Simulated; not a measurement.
# ZrSnO4: the cell at several levels of theory, part 3 of 3

The system is ZrSnO4 in the cubic fluorite host structure, a generated structure that needn't be the ground state.

Plane waves. Earlier steps stand in the parts before.

## (4) PBEsol: cell and atoms

It starts from the cell of step 2.

input.yaml

```yaml
crystal:
  lattice:
    - [3.6319687191, 0.0, 0.0]
    - [0.0, 3.6319687191, 0.0]
    - [0.0, 0.0, 5.1353515008]
  atoms:
    - { symbol: Zr, position: [0.0, 0.0, 0.0] }
    - { symbol: O, position: [0.0, 0.5, 0.7501393752] }
    - { symbol: O, position: [0.0, 0.5, 0.2498606248] }
    - { symbol: Sn, position: [0.5, 0.5, 0.5] }
    - { symbol: O, position: [0.5, 0.0, 0.2498606248] }
    - { symbol: O, position: [0.5, 0.0, 0.7501393752] }
kpoints:
  mp_grid: { grid: [6, 6, 4] }
hamiltonian:
  xc: pbesol
scf:
  occupations: { method: fermi_dirac, width: 0.02 }
relax:
  f_tol: 0.005
  cell: {}
output:
  write_density: true
  write_potential: true
  elf: true
  volumetric_format: npy
```

Command:

```sh
$ dft run input.yaml --threads 4 --pin off --max-ram 6451MiB --backend cpu --events-out ev --progress --plain --runs-dir out
```

Log:

```text
Warning: RAYON_NUM_THREADS=4 ignored (pool sized by the plan → 4); use --threads N
Engine: dft, x86_64-unknown-linux-gnu
Pseudopotentials: kind: paw
Pseudopotential: Zr, paw, valence charge 12, recommended cutoff 420 eV (normal), Zr.paw
Pseudopotential: O, paw, valence charge 6, recommended cutoff 420 eV (normal), O.paw
Pseudopotential: Sn, paw, valence charge 14, recommended cutoff 420 eV (normal), Sn.paw
Functional definition: PBEsol
  exchange = pbesol_x
  correlation = pbesol_c
Crystal: 6 atoms, lattice volume = 67.741 Å³
Basis set: ecut = 420 eV, 1297 PW (Γ), exchange–correlation on 50×50×72 points (8 copies of the dense FFT grid, shifted against one another)
Bands: 31, of which v1, the nominal top of the filled ones, is band 25 counted from 1 (24 counted from 0)
Symmetry: 16 space group operations
Space group: P4/mmm (ITA 123), of the structure as read, at distance tolerance 4.1e-5 Å
k-points: 30 of 144
Non-local potential: Zr, projectors of the file, l = 0: 3, l = 1: 2, l = 2: 2, l = 3: 2
Non-local potential: O, projectors of the file, l = 0: 2, l = 1: 2, l = 2: 1
Non-local potential: Sn, projectors of the file, l = 0: 2, l = 1: 2, l = 2: 2, l = 3: 2
PAW form: soft (Blöchl's): semilocal exchange-correlation on the pseudo side does not see the compensation charge
PAW frozen core: Zr, regenerated for the run's functional, and the local potential with it (the file was generated under x = pbe(κ = 0.804, μ = 0.2195149727645171), c = pbe(β = 0.06672455060314922))
PAW frozen core: O, regenerated for the run's functional, and the local potential with it (the file was generated under x = pbe(κ = 0.804, μ = 0.2195149727645171), c = pbe(β = 0.06672455060314922))
PAW frozen core: Sn, regenerated for the run's functional, and the local potential with it (the file was generated under x = pbe(κ = 0.804, μ = 0.2195149727645171), c = pbe(β = 0.06672455060314922))
PAW one-centre angular grid: Zr, 590 points (default); XC on 64 Gauss nodes
PAW one-centre angular grid: O, 110 points (default); XC on 64 Gauss nodes
PAW one-centre angular grid: Sn, 590 points (default); XC on 64 Gauss nodes
Initial density: superposition of atomic densities (neutral atoms: chi_scale 0, normalization atom), corrected by the library's trained network
Initial wavefunctions: pseudopotential atomic-orbital guess
Functional: x = pbesol(κ = 0.804, μ = 0.12345679012345678), c = pbesol(β = 0.046)
SCF iter   1: F=—  HF=-12326.207155 eV  |F-HF|=—  |Δ(HF+E_count)|=         —  Δρ=1.32e-2  dr2=9.37e-2  ethr=1.77e-3  ⟨swp⟩=6.0  Hψ=4081  notcnv=0
preconditioner: auto → Resta (q_TF=auto, 2.594 Å⁻¹)  ε∞=4.3  [insulator: Δε(μ)=0.423 eV  Ē_g=17.089 eV  σ=0.020 eV  W_gap=1.00  n_scr=20 (ndim 8)  ℏωp=31.3 eV  f_vac=0.034  D(μ)=0.00/eV (n_scr^D=0)  ε∞_Penn≈4.3]
SCF iter   2: F=—  HF=-12326.181343 eV  |F-HF|=—  |Δ(HF+E_count)|=   2.58e-2  Δρ=3.08e-3  dr2=8.18e-3  ethr=1.87e-4  ⟨swp⟩=2.0  Hψ=1575  notcnv=0  defer=48
SCF iter   3: F=—  HF=-12326.179489 eV  |F-HF|=—  |Δ(HF+E_count)|=   1.85e-3  Δρ=1.56e-3  dr2=1.62e-3  ethr=1.64e-5  ⟨swp⟩=2.1  Hψ=1343  notcnv=0  defer=48
SCF iter   4: F=—  HF=-12326.179252 eV  |F-HF|=—  |Δ(HF+E_count)|=   2.36e-4  Δρ=3.78e-4  dr2=6.57e-5  ethr=3.23e-6  ⟨swp⟩=2.9  Hψ=1731  notcnv=0  defer=48
SCF iter   5: F=—  HF=-12326.179184 eV  |F-HF|=—  |Δ(HF+E_count)|=   6.81e-5  Δρ=6.38e-5  dr2=3.35e-6  ethr=1.31e-7  ⟨swp⟩=2.4  Hψ=1233  notcnv=0  defer=48
SCF iter   6: F=—  HF=-12326.179187 eV  |F-HF|=—  |Δ(HF+E_count)|=   3.21e-6  Δρ=1.64e-5  dr2=1.94e-7  ethr=6.70e-9  ⟨swp⟩=2.6  Hψ=1604  notcnv=0  defer=48
SCF iter   7: F=-12326.179188 eV  HF=-12326.179188 eV  |F-HF|=9.29e-9  |Δ(HF+E_count)|=   2.11e-7  Δρ=3.80e-6  dr2=1.13e-8  ethr=2.00e-10  ⟨swp⟩=8.8  Hψ=5658  notcnv=0
SCF 1 converged in 7 iterations: F = -12326.179188 eV  dr2 = 1.13e-8
relax step   1: F+E_penalty+E_count = -12326.17918762 eV  Δ(F+E_penalty+E_count) = +0.000e0 eV  max|allowed force component| = 2.158e-3 eV/Å  Δτ_max = 0.0000 Å  P = -6.847 GPa  Ω = 67.741 Å³  (7 SCF iters, dr2 threshold 1.00e-7 eV, accepted)
Crystal: 6 atoms, lattice volume = 65.328 Å³
Basis set: ecut = 420 eV, 1245 PW (Γ), exchange–correlation on 50×50×72 points (8 copies of the dense FFT grid, shifted against one another)
Initial density: handed on by an earlier stage of this run
Initial wavefunctions: those handed on with the density
iter 1 solved again at ethr=5.34e-5 eV; its pass at ethr=3.10e-3 eV (dr2=2.67e-2 eV) is discarded
SCF iter   1: F=—  HF=-12326.244486 eV  |F-HF|=—  |Δ(HF+E_count)|=         —  Δρ=6.45e-3  dr2=2.71e-2  ethr=5.34e-5  ⟨swp⟩=1.9  Hψ=4795  notcnv=0
preconditioner: auto → Resta (q_TF=auto, 2.609 Å⁻¹)  ε∞=4.4  [insulator: Δε(μ)=0.768 eV  Ē_g=17.373 eV  σ=0.020 eV  W_gap=1.00  n_scr=20 (ndim 8)  ℏωp=31.8 eV  f_vac=0.024  D(μ)=0.00/eV (n_scr^D=0)  ε∞_Penn≈4.4]
SCF iter   2: F=—  HF=-12326.237132 eV  |F-HF|=—  |Δ(HF+E_count)|=   7.35e-3  Δρ=1.85e-3  dr2=3.75e-3  ethr=5.34e-5  ⟨swp⟩=2.0  Hψ=1492  notcnv=0
SCF iter   3: F=—  HF=-12326.236383 eV  |F-HF|=—  |Δ(HF+E_count)|=   7.49e-4  Δρ=8.95e-4  dr2=7.50e-4  ethr=7.51e-6  ⟨swp⟩=2.3  Hψ=1469  notcnv=0
SCF iter   4: F=—  HF=-12326.236331 eV  |F-HF|=—  |Δ(HF+E_count)|=   5.16e-5  Δρ=3.14e-4  dr2=7.53e-5  ethr=1.50e-6  ⟨swp⟩=2.5  Hψ=1516  notcnv=0
SCF iter   5: F=—  HF=-12326.236284 eV  |F-HF|=—  |Δ(HF+E_count)|=   4.75e-5  Δρ=5.64e-5  dr2=1.95e-6  ethr=1.51e-7  ⟨swp⟩=2.1  Hψ=1157  notcnv=0
SCF iter   6: F=-12326.236287 eV  HF=-12326.236287 eV  |F-HF|=1.68e-8  |Δ(HF+E_count)|=   3.06e-6  Δρ=1.11e-5  dr2=5.81e-8  ethr=1.20e-9  ⟨swp⟩=9.2  Hψ=6340  notcnv=0
SCF 2 converged in 6 iterations: F = -12326.236287 eV  dr2 = 5.81e-8
relax step   2: F+E_penalty+E_count = -12326.23628708 eV  Δ(F+E_penalty+E_count) = -5.710e-2 eV  max|allowed force component| = 7.827e-2 eV/Å  Δτ_max = 0.0001 Å  P = +1.314 GPa  Ω = 65.328 Å³  energy of the carried Pulay correction = +1.350e-2 eV  (6 SCF iters, dr2 threshold 6.00e-7 eV, accepted)
Crystal: 6 atoms, lattice volume = 65.683 Å³
Basis set: ecut = 420 eV, 1281 PW (Γ), exchange–correlation on 50×50×72 points (8 copies of the dense FFT grid, shifted against one another)
iter 1 solved again at ethr=1.45e-6 eV; its pass at ethr=3.10e-3 eV (dr2=7.23e-4 eV) is discarded
SCF iter   1: F=—  HF=-12326.236351 eV  |F-HF|=—  |Δ(HF+E_count)|=         —  Δρ=9.83e-4  dr2=7.38e-4  ethr=1.45e-6  ⟨swp⟩=2.0  Hψ=4604  notcnv=0
preconditioner: auto → Resta (q_TF=auto, 2.607 Å⁻¹)  ε∞=4.4  [insulator: Δε(μ)=0.686 eV  Ē_g=17.336 eV  σ=0.020 eV  W_gap=1.00  n_scr=20 (ndim 8)  ℏωp=31.7 eV  f_vac=0.030  D(μ)=0.00/eV (n_scr^D=0)  ε∞_Penn≈4.4]
SCF iter   2: F=—  HF=-12326.236157 eV  |F-HF|=—  |Δ(HF+E_count)|=   1.94e-4  Δρ=3.21e-4  dr2=1.24e-4  ethr=1.45e-6  ⟨swp⟩=2.0  Hψ=1266  notcnv=0
SCF iter   3: F=—  HF=-12326.236041 eV  |F-HF|=—  |Δ(HF+E_count)|=   1.16e-4  Δρ=1.39e-4  dr2=1.57e-5  ethr=2.49e-7  ⟨swp⟩=2.8  Hψ=1697  notcnv=0
SCF iter   4: F=—  HF=-12326.236041 eV  |F-HF|=—  |Δ(HF+E_count)|=   6.65e-7  Δρ=5.65e-5  dr2=2.29e-6  ethr=3.14e-8  ⟨swp⟩=2.1  Hψ=1279  notcnv=0
SCF iter   5: F=-12326.236042 eV  HF=-12326.236042 eV  |F-HF|=8.21e-8  |Δ(HF+E_count)|=   1.06e-6  Δρ=1.05e-5  dr2=6.60e-8  ethr=1.20e-9  ⟨swp⟩=8.9  Hψ=6133  notcnv=0
SCF 3 converged in 5 iterations: F = -12326.236042 eV  dr2 = 6.60e-8
relax step   3: F+E_penalty+E_count = -12326.23604166 eV  Δ(F+E_penalty+E_count) = +2.454e-4 eV  max|allowed force component| = 2.381e-2 eV/Å  Δτ_max = 0.0037 Å  P = -0.059 GPa  Ω = 65.683 Å³  energy of the carried Pulay correction = +1.149e-2 eV  (5 SCF iters, dr2 threshold 6.00e-7 eV, accepted)
Crystal: 6 atoms, lattice volume = 65.681 Å³
iter 1 solved again at ethr=1.26e-8 eV; its pass at ethr=3.10e-3 eV (dr2=6.30e-6 eV) is discarded
SCF iter   1: F=—  HF=-12326.236184 eV  |F-HF|=—  |Δ(HF+E_count)|=         —  Δρ=1.29e-4  dr2=6.99e-6  ethr=1.26e-8  ⟨swp⟩=2.9  Hψ=4735  notcnv=0
preconditioner: auto → Resta (q_TF=auto, 2.607 Å⁻¹)  ε∞=4.4  [insulator: Δε(μ)=0.689 eV  Ē_g=17.334 eV  σ=0.020 eV  W_gap=1.00  n_scr=20 (ndim 8)  ℏωp=31.7 eV  f_vac=0.029  D(μ)=0.00/eV (n_scr^D=0)  ε∞_Penn≈4.4]
SCF iter   2: F=—  HF=-12326.236093 eV  |F-HF|=—  |Δ(HF+E_count)|=   9.07e-5  Δρ=6.43e-5  dr2=1.27e-6  ethr=1.26e-8  ⟨swp⟩=2.0  Hψ=1087  notcnv=0
SCF iter   3: F=—  HF=-12326.236093 eV  |F-HF|=—  |Δ(HF+E_count)|=   1.03e-7  Δρ=1.95e-5  dr2=1.73e-7  ethr=2.53e-9  ⟨swp⟩=2.0  Hψ=1265  notcnv=0
SCF iter   4: F=-12326.236093 eV  HF=-12326.236093 eV  |F-HF|=1.38e-9  |Δ(HF+E_count)|=   2.31e-8  Δρ=4.58e-6  dr2=1.29e-8  ethr=7.08e-11  ⟨swp⟩=8.5  Hψ=5668  notcnv=0
SCF 4 converged in 4 iterations: F = -12326.236093 eV  dr2 = 1.29e-8
relax step   4: F+E_penalty+E_count = -12326.23609309 eV  Δ(F+E_penalty+E_count) = -5.143e-5 eV  max|allowed force component| = 2.961e-3 eV/Å  Δτ_max = 0.0011 Å  P = -0.029 GPa  Ω = 65.681 Å³  energy of the carried Pulay correction = +1.150e-2 eV  (4 SCF iters, dr2 threshold 3.54e-8 eV, accepted)
Crystal: 6 atoms, lattice volume = 65.672 Å³
iter 1 solved again at ethr=1.37e-9 eV; its pass at ethr=3.10e-3 eV (dr2=6.83e-7 eV) is discarded
SCF iter   1: F=—  HF=-12326.236245 eV  |F-HF|=—  |Δ(HF+E_count)|=         —  Δρ=5.85e-5  dr2=8.38e-7  ethr=1.37e-9  ⟨swp⟩=3.0  Hψ=5133  notcnv=0
preconditioner: auto → Resta (q_TF=auto, 2.607 Å⁻¹)  ε∞=4.4  [insulator: Δε(μ)=0.691 eV  Ē_g=17.335 eV  σ=0.020 eV  W_gap=1.00  n_scr=20 (ndim 8)  ℏωp=31.7 eV  f_vac=0.029  D(μ)=0.00/eV (n_scr^D=0)  ε∞_Penn≈4.4]
SCF iter   2: F=—  HF=-12326.236156 eV  |F-HF|=—  |Δ(HF+E_count)|=   8.91e-5  Δρ=2.66e-5  dr2=1.50e-7  ethr=1.37e-9  ⟨swp⟩=2.0  Hψ=1381  notcnv=0
SCF iter   3: F=-12326.236156 eV  HF=-12326.236156 eV  |F-HF|=1.03e-8  |Δ(HF+E_count)|=   1.91e-8  Δρ=9.53e-6  dr2=3.26e-8  ethr=1.41e-10  ⟨swp⟩=8.0  Hψ=5424  notcnv=0
SCF 5 converged in 3 iterations: F = -12326.236156 eV  dr2 = 3.26e-8
relax step   5: F+E_penalty+E_count = -12326.23615590 eV  Δ(F+E_penalty+E_count) = -6.281e-5 eV  max|allowed force component| = 1.552e-4 eV/Å  Δτ_max = 0.0001 Å  P = -0.001 GPa  Ω = 65.672 Å³  energy of the carried Pulay correction = +1.155e-2 eV  (3 SCF iters, dr2 threshold 7.07e-8 eV, accepted)
Initial wavefunctions: pseudopotential atomic-orbital guess (no wavefunctions were taken with the density)
iter 1 solved again at ethr=4.94e-8 eV; its pass at ethr=3.10e-3 eV (dr2=2.47e-5 eV) is discarded
SCF iter   1: F=—  HF=-12326.226115 eV  |F-HF|=—  |Δ(HF+E_count)|=         —  Δρ=2.84e-4  dr2=7.39e-6  ethr=4.94e-8  ⟨swp⟩=3.1  Hψ=6890  notcnv=0
preconditioner: auto → Resta (q_TF=auto, 2.607 Å⁻¹)  ε∞=4.4  [insulator: Δε(μ)=0.690 eV  Ē_g=17.335 eV  σ=0.020 eV  W_gap=1.00  n_scr=20 (ndim 8)  ℏωp=31.7 eV  f_vac=0.029  D(μ)=0.00/eV (n_scr^D=0)  ε∞_Penn≈4.4]
SCF iter   2: F=—  HF=-12326.226022 eV  |F-HF|=—  |Δ(HF+E_count)|=   9.20e-5  Δρ=1.38e-4  dr2=2.12e-6  ethr=1.48e-8  ⟨swp⟩=2.0  Hψ=1387  notcnv=0
SCF iter   3: F=—  HF=-12326.226027 eV  |F-HF|=—  |Δ(HF+E_count)|=   4.62e-6  Δρ=4.58e-5  dr2=2.09e-7  ethr=4.24e-9  ⟨swp⟩=2.0  Hψ=1088  notcnv=0
SCF iter   4: F=—  HF=-12326.226027 eV  |F-HF|=—  |Δ(HF+E_count)|=   1.98e-7  Δρ=2.47e-6  dr2=2.00e-9  ethr=4.18e-10  ⟨swp⟩=2.0  Hψ=1410  notcnv=0
SCF iter   5: F=—  HF=-12326.226027 eV  |F-HF|=—  |Δ(HF+E_count)|=  3.95e-10  Δρ=4.77e-7  dr2=1.25e-10  ethr=4.00e-12  ⟨swp⟩=2.2  Hψ=1580  notcnv=0
SCF iter   6: F=-12326.226027 eV  HF=-12326.226027 eV  |F-HF|=0.00e0  |Δ(HF+E_count)|=  5.82e-11  Δρ=1.15e-7  dr2=1.16e-11  ethr=1.00e-12  ⟨swp⟩=6.2  Hψ=4353  notcnv=0
SCF 6 converged in 6 iterations: F = -12326.226027 eV  dr2 = 1.16e-11
relax step   6: F+E_penalty+E_count = -12326.22602731 eV  Δ(F+E_penalty+E_count) = +1.013e-2 eV  max|allowed force component| = 2.656e-4 eV/Å  Δτ_max = 0.0000 Å  P = -0.241 GPa  Ω = 65.672 Å³  stress off target by 2.41e-1 GPa  SCF on the basis re-selected at this cell (its energy is not comparable with the rows above)  (6 SCF iters)
basis re-selected at this cell: Δ(F+E_penalty+E_count) = +1.013e-2 eV, ΔP = -0.240 GPa vs the last step (what re-selecting the basis moved, of the pressure what is left beyond the Pulay correction that the steps carried, after the strain that the cell walked since its last selection, with what the two solves' SCF thresholds leave and, on support functions, any second-order correction that the steps lacked; it is no measure of the basis error at this ecutwfc). This SCF's stress stands 2.41e-1 GPa from its target on what of the cell is left free (relax.cell.stress_tol is 5.00e-2 GPa) and its largest allowed force component is 2.66e-4 eV/Å (relax.f_tol is 5.00e-3 eV/Å): not within both, so this SCF does not close the relaxation
Crystal: 6 atoms, lattice volume = 65.606 Å³
iter 1 solved again at ethr=4.43e-8 eV; its pass at ethr=3.10e-3 eV (dr2=2.21e-5 eV) is discarded
SCF iter   1: F=—  HF=-12326.226554 eV  |F-HF|=—  |Δ(HF+E_count)|=         —  Δρ=1.87e-4  dr2=2.23e-5  ethr=4.43e-8  ⟨swp⟩=2.0  Hψ=4556  notcnv=0
preconditioner: auto → Resta (q_TF=auto, 2.608 Å⁻¹)  ε∞=4.4  [insulator: Δε(μ)=0.697 eV  Ē_g=17.343 eV  σ=0.020 eV  W_gap=1.00  n_scr=20 (ndim 8)  ℏωp=31.8 eV  f_vac=0.029  D(μ)=0.00/eV (n_scr^D=0)  ε∞_Penn≈4.4]
SCF iter   2: F=—  HF=-12326.226458 eV  |F-HF|=—  |Δ(HF+E_count)|=   9.60e-5  Δρ=5.25e-5  dr2=2.94e-6  ethr=4.43e-8  ⟨swp⟩=2.0  Hψ=1325  notcnv=0
SCF iter   3: F=—  HF=-12326.226457 eV  |F-HF|=—  |Δ(HF+E_count)|=   5.28e-7  Δρ=2.56e-5  dr2=6.13e-7  ethr=5.89e-9  ⟨swp⟩=2.6  Hψ=1574  notcnv=0
SCF iter   4: F=-12326.226457 eV  HF=-12326.226457 eV  |F-HF|=2.97e-8  |Δ(HF+E_count)|=   2.40e-8  Δρ=8.68e-6  dr2=6.10e-8  ethr=2.91e-10  ⟨swp⟩=8.7  Hψ=5785  notcnv=0
SCF 7 converged in 4 iterations: F = -12326.226457 eV  dr2 = 6.10e-8
relax step   7: F+E_penalty+E_count = -12326.22645707 eV  Δ(F+E_penalty+E_count) = -4.298e-4 eV  max|allowed force component| = 2.325e-4 eV/Å  Δτ_max = 0.0001 Å  P = -0.004 GPa  Ω = 65.606 Å³  energy of the carried Pulay correction = +3.791e-4 eV  (4 SCF iters, dr2 threshold 1.45e-7 eV, accepted)
iter 1 solved again at ethr=2.79e-8 eV; its pass at ethr=3.10e-3 eV (dr2=1.40e-5 eV) is discarded
SCF iter   1: F=—  HF=-12326.225848 eV  |F-HF|=—  |Δ(HF+E_count)|=         —  Δρ=2.13e-5  dr2=9.68e-8  ethr=2.79e-8  ⟨swp⟩=3.1  Hψ=6887  notcnv=0
preconditioner: auto → Resta (q_TF=auto, 2.608 Å⁻¹)  ε∞=4.4  [insulator: Δε(μ)=0.695 eV  Ē_g=17.343 eV  σ=0.020 eV  W_gap=1.00  n_scr=20 (ndim 8)  ℏωp=31.8 eV  f_vac=0.029  D(μ)=0.00/eV (n_scr^D=0)  ε∞_Penn≈4.4]
SCF iter   2: F=—  HF=-12326.225758 eV  |F-HF|=—  |Δ(HF+E_count)|=   9.01e-5  Δρ=1.08e-5  dr2=4.06e-8  ethr=1.94e-10  ⟨swp⟩=2.1  Hψ=1423  notcnv=0
SCF iter   3: F=—  HF=-12326.225758 eV  |F-HF|=—  |Δ(HF+E_count)|=   2.30e-8  Δρ=4.08e-6  dr2=9.37e-9  ethr=8.13e-11  ⟨swp⟩=2.0  Hψ=1151  notcnv=0
SCF iter   4: F=—  HF=-12326.225758 eV  |F-HF|=—  |Δ(HF+E_count)|=   2.21e-9  Δρ=1.33e-6  dr2=9.17e-10  ethr=1.87e-11  ⟨swp⟩=2.0  Hψ=1303  notcnv=0
SCF iter   5: F=—  HF=-12326.225758 eV  |F-HF|=—  |Δ(HF+E_count)|=  9.30e-10  Δρ=4.27e-7  dr2=6.04e-11  ethr=1.00e-12  ⟨swp⟩=5.0  Hψ=4976  notcnv=0
SCF iter   6: F=-12326.225758 eV  HF=-12326.225758 eV  |F-HF|=3.64e-12  |Δ(HF+E_count)|=  1.64e-11  Δρ=1.03e-7  dr2=2.04e-12  ethr=1.00e-12  ⟨swp⟩=6.1  Hψ=4080  notcnv=0
SCF 8 converged in 6 iterations: F = -12326.225758 eV  dr2 = 2.04e-12
relax step   8: F+E_penalty+E_count = -12326.22575766 eV  Δ(F+E_penalty+E_count) = +6.994e-4 eV  max|allowed force component| = 1.896e-4 eV/Å  Δτ_max = 0.0000 Å  P = -0.011 GPa  Ω = 65.606 Å³  stress off target by 1.15e-2 GPa  SCF on the basis re-selected at this cell (its energy is not comparable with the rows above)  (6 SCF iters)
basis re-selected at this cell: Δ(F+E_penalty+E_count) = +6.994e-4 eV, ΔP = -0.006 GPa vs the last step (what re-selecting the basis moved, of the pressure what is left beyond the Pulay correction that the steps carried, after the strain that the cell walked since its last selection, with what the two solves' SCF thresholds leave and, on support functions, any second-order correction that the steps lacked; it is no measure of the basis error at this ecutwfc). This SCF's stress stands 1.15e-2 GPa from its target on what of the cell is left free (relax.cell.stress_tol is 5.00e-2 GPa) and its largest allowed force component is 1.90e-4 eV/Å (relax.f_tol is 5.00e-3 eV/Å): within both
SCF converged after 6 iterations
Free energy (F): -12326.225758 eV
Harris-Foulkes:  -12326.225758 eV  (|F-HF|=3.64e-12)
Internal energy: -12326.225758 eV  (E = F + TS)
E sigma→0 (E₀):  -12326.225758 eV
Fermi energy:    12.210316 eV
--- Per-component energies (eV) ---
  E_band       = -73.994471
  E_kinetic    = 1228.113667
  E_local      = -2339.020451  (includes V_loc(G=0)·N_el)
  E_nonlocal   = 242.886387
  E_hartree    = 1025.859623
  E_xc         = -831.288519
  E_vxc        = -662.619057  (∫ρ·V_xc dr)
  E_paw        = -7584.739685  (= ΣΔE_a)
  E_vpaw       = -595.084143  (= ΣTr[D̂ρ^β])
  E_aug_tail   = 0.009876  (compensation charges beyond the density's cutoff)
  E_ewald      = -4068.638369
  E_core_change = 0.591712  (= ΣΔE_core)
  E_smearing   = -0.000000  (= −TS)
  E_closure    = 0.000000  (closes the sum)
  Σ components = -12326.225758   (vs F -12326.225758, Δ=0.00e0)
--- Forces (eV/Å), atoms counted from 1 ---
  atom   1  Zr     0.00000000    -0.00000000     0.00000000
  atom   2  O      0.00000000     0.00000000    -0.00018955
  atom   3  O      0.00000000     0.00000000     0.00018955
  atom   4  Sn    -0.00000000     0.00000000     0.00000000
  atom   5  O      0.00000000     0.00000000     0.00018955
  atom   6  O      0.00000000     0.00000000    -0.00018955
  max |Σ_I F_I| component: 2.21e-29 eV/Å
--- Stress (GPa, compression-positive) ---
       -0.011520       0.000000       0.000000
        0.000000      -0.011520       0.000000
        0.000000       0.000000      -0.009436
  P = ⅓ Tr σ = -0.0108 GPa (-0.108 kbar)
--- Band table (eV; the first three rows and the last of 30) ---
  k-point 0: bands = ["-36.1190", "-14.4019", "-14.1200", "-14.1200", "-9.0019", "-8.6147", "-8.6147", "-8.5810", "-8.4988", "-7.1471", "-5.0778", "-4.3288", "-3.7766", "4.6194", "7.1936", "7.1936", "7.3938", "7.3938", "7.6114", "10.8604", "11.0264", "11.0264", "11.2493", "11.2493", "11.7530", "12.5563", "15.6802", "16.0564", "18.7528", "19.3211", "20.1390"]
  k-point 1: bands = ["-36.1190", "-14.4132", "-14.1202", "-14.1202", "-8.9921", "-8.6136", "-8.6136", "-8.5798", "-8.4988", "-6.8837", "-5.4370", "-4.4058", "-3.7293", "5.2802", "6.6004", "6.6004", "8.0254", "8.1930", "8.1930", "9.3554", "10.7307", "10.7307", "11.0974", "11.3776", "11.3776", "13.7000", "15.6806", "16.0361", "17.9932", "19.2773", "19.2773"]
  k-point 2: bands = ["-36.1189", "-14.4243", "-14.1203", "-14.1203", "-8.9822", "-8.6124", "-8.6124", "-8.5787", "-8.4988", "-6.2072", "-6.2037", "-4.4734", "-3.6916", "6.3493", "6.3493", "6.5207", "7.6794", "8.6949", "8.7313", "8.7313", "10.2125", "10.3890", "10.3890", "11.4752", "11.4752", "14.8176", "15.5196", "15.6811", "17.5941", "18.8253", "18.8253"]
  k-point 29: bands = ["-36.0858", "-14.5242", "-14.5242", "-14.1754", "-8.8899", "-8.8899", "-8.5618", "-8.5258", "-8.5129", "-5.5248", "-5.5248", "-3.9194", "-3.9194", "3.5724", "5.0959", "7.0899", "7.8705", "8.0725", "8.0725", "9.9706", "9.9706", "10.3809", "11.5396", "11.5822", "11.8609", "15.3784", "16.2018", "16.3424", "17.7501", "17.7501", "19.2079"]
--- Relaxed structure (6 steps of the walk, 6 accepted, 2 SCFs on fresh bases) ---
  F+E_penalty+E_count = -12326.22575766 eV   max|allowed force component| = 1.896e-4 eV/Å   (the final SCF, on the basis selected at the relaxed cell)
  cell:  # Å, volume = 65.6060 Å³
    - [3.593196361603403, -5.0673350884013945e-34, 0.0]
    - [-5.0673350884013945e-34, 3.593196361603403, 0.0]
    - [0.0, 0.0, 5.081383279005285]
  atoms:
    - { symbol: Zr, position: [2.52707569945558e-35, 1.5086503834181537e-35, 2.1552365355578872e-20] }
    - { symbol: O, position: [-5.59270851518858e-35, 0.49999999999999994, 0.7496132375168487] }
    - { symbol: O, position: [-2.8999229338014863e-35, 0.49999999999999994, 0.250386762483151] }
    - { symbol: Sn, position: [0.49999999999999994, 0.49999999999999994, 0.49999999999999994] }
    - { symbol: O, position: [0.49999999999999994, -7.491467578987181e-36, 0.250386762483151] }
    - { symbol: O, position: [0.49999999999999994, -4.79868199760009e-36, 0.7496132375168487] }
```

It took 7.6 s on 4 threads of Intel Xeon Platinum 8488C (Sapphire Rapids), shared host; peak memory 0.51 GiB.

The path of the relaxation:

```
step  energy change (meV/atom)  largest force (eV/Å)  pressure (GPa)  volume (Å³/atom)
   1                       0.0                0.0022           -6.85            11.290
   2                      -9.5                0.0783            1.31            10.888
   3                      -9.5                0.0238           -0.06            10.947
   4                      -9.5                0.0030           -0.03            10.947
   5                      -9.5                0.0002            0.00            10.945
   6                      -7.8                0.0003           -0.24            10.945
   7                      -7.9                0.0002            0.00            10.934
   8                      -7.8                0.0002           -0.01            10.934
```

Steps 6, 8 solve the same cell on a plane-wave basis chosen anew, so the energy can jump there without a move.

The table lists every geometry solved, with passes on a fresh basis, whose energies don't compare exactly with the rows above.

|  | before | after | change |
| --- | --- | --- | --- |
| a (Å) | 3.632 | 3.593 | -1.07 % |
| c (Å) | 5.135 | 5.081 | -1.05 % |
| volume (Å³/atom) | 11.290 | 10.934 | -3.15 % |
| shortest distance (Å) | 2.224 | 2.199 | -1.09 % |
| space group | P4/mmm | P4/mmm | same |

## (5) All levels compared

This closing draws on all 3 parts.

```
 level  a (Å)  c (Å)  volume (Å³/atom)  space group  SCF geometries
   PBE  3.632  5.135            11.290       P4/mmm              10
r2SCAN  3.595  5.086            10.958       P4/mmm               6
PBEsol  3.593  5.081            10.934       P4/mmm               8
```

In words: The first relaxation changed the volume by +23.7 % from the start. PBEsol gives the smallest cell and PBE the largest; they differ by 3.3 % in volume, a mean of 1.1 % in length. The meshes differ: PBE 8×8×6, r2SCAN 6×6×4, PBEsol 6×6×4.
